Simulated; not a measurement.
Working through a rigid scan of one bond length of CH5BGeO, SMILES B1[CH2][GeH2][O]1

With the Python package of the program (0.2.0).

The cells in order, each with its output:

```python
import warnings

import dft as az
import numpy as np

GEOMETRY = """
B    -0.35850   -0.15500    1.38680
C     0.65460   -0.46510    0.21550
Ge   -0.24900    0.56740   -1.08330
O    -1.00720    0.88370    0.45070
H    -0.86440   -0.85780    2.15440
H     0.65550   -1.52610   -0.04040
H     1.69470   -0.06260    0.45290
H    -1.03510   -0.25060   -2.06220
H     0.59790    1.81990   -1.49150
"""
```

```python
warnings.simplefilter("ignore", az.DeckWarning)

geometry = az.Crystal.molecule()
for line in GEOMETRY.strip().splitlines():
    symbol, *xyz = line.split()
    geometry = geometry.atom(symbol, [float(v) for v in xyz])
```

```python
symbols = [site.symbol for site in geometry.cartesian_sites]
start = np.array([site.position_ang for site in geometry.cartesian_sites])
axis = (start[4] - start[0]) / np.linalg.norm(start[4] - start[0])
moving = [4]
lengths, energies = [0.98, 1.06, 1.16, 1.27, 1.45, 1.74, 2.08, 2.55], []
for length in lengths:
    xyz = start.copy()
    xyz[moving] += (length - np.linalg.norm(start[4] - start[0])) * axis
    point = az.Crystal.molecule()
    for symbol, place in zip(symbols, xyz):
        point = point.atom(symbol, place.tolist())
    model = point.calculation()
    model = model.basis(gaussian="def2-SVP").functional("pbe")
    report = model.run().report
    energies.append(report["free_energy_ev"])
    print(f"r = {length:6.3f} A  E = {energies[-1]:.5f} eV  <S^2> = {abs(report['mean_field']['state']['spin_squared']):.3f}")
```

    r =  0.980 A  E = -60334.54920 eV  <S^2> = 0.000
    r =  1.060 A  E = -60335.13216 eV  <S^2> = 0.000
    r =  1.160 A  E = -60335.44083 eV  <S^2> = 0.000
    r =  1.270 A  E = -60335.43745 eV  <S^2> = 0.000
    r =  1.450 A  E = -60335.01755 eV  <S^2> = 0.000
    r =  1.740 A  E = -60333.96942 eV  <S^2> = 0.000
    r =  2.080 A  E = -60332.77358 eV  <S^2> = 0.000
    r =  2.550 A  E = -60331.52831 eV  <S^2> = 0.000

```python
print("energy above the lowest point (eV):", [round(e - min(energies), 3) for e in energies])
```

    energy above the lowest point (eV): [0.892, 0.309, 0.0, 0.003, 0.423, 1.471, 2.667, 3.913]

Total energies depend on the basis set; only differences at equal settings carry meaning. The rest of the molecule is held rigid at a force-field or estimated start geometry, and the basis set is modest; single-reference methods fail as a bond breaks. The orbitals are restricted, so S² is zero by construction. Toward dissociation an unrestricted state can lie under the restricted one, by tenths of an eV for polar bonds under a functional and by 1 to 2 eV or more for others. Run time: 21 s on 1 thread of Arm Neoverse V1, with other jobs on the host, peak memory 0.2 GiB.
